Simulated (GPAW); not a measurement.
Crystal: GaF.

```
Ga F
1.0
     3.16592    0.00000    0.00000
     0.00000    3.16592    0.00000
     0.00000    0.00000    3.16592
Ga F
1 1
Direct
  0.00000 0.00000 0.00000
  0.50000 0.50000 0.50000
```

The cell was built by a generator and needn't be a form met in nature.

| Item | Value |
| --- | --- |
| Program | GPAW 26.7.0 |
| Task | relaxation of cell and atoms |
| Functional | PBEsol |
| Potentials or basis | PAW data sets generated in the run's folder for this functional |
| Cutoff | 800 eV |
| Basis | pw |
| k mesh | 8 × 8 × 8 |
| Occupations | fermi-dirac, width 0.05 eV |
| Spin | no spin polarisation |

At the start: pressure -5.4 GPa; volume 15.87 Å³/atom.

How do energy, volume and symmetry change on relaxing?

Over 5 steps the energy falls by 21.4 meV/atom and the volume is 14.16 Å³/atom (-10.8 %); space group Pm-3m (No. 221, to 0.05 Å).

The path:
```
step  energy change (eV)  largest force (eV/Å)  pressure (GPa)  volume (Å³)
   1              0.0000                0.0000           -5.39        31.73
   2             -0.0093                0.0000           -5.00        31.37
   3             -0.0350                0.0000            1.54        27.67
   4             -0.0432                0.0000           -0.25        28.42
   5             -0.0427                0.0000           -0.01        28.32
```

Final structure:
```
CELL_PARAMETERS angstrom
3.04796 0.00000 0.00000
0.00000 3.04796 0.00000
0.00000 0.00000 3.04796
ATOMIC_POSITIONS crystal
Ga 0.00000 0.00000 0.00000
F 0.50000 0.50000 0.50000
```

Caveat: the data sets keep Ga 3d, Li 1s and Be 1s frozen, and some such compounds lay over 1.5 % in volume off other programs; the real-space grid changes only in steps as the cell moves.

Time and hardware: the PBEsol cell relaxation behind this (2 atoms in its input) took 45 s of wall time on one thread of Arm Neoverse V2. The host was shared, so the time is rough.
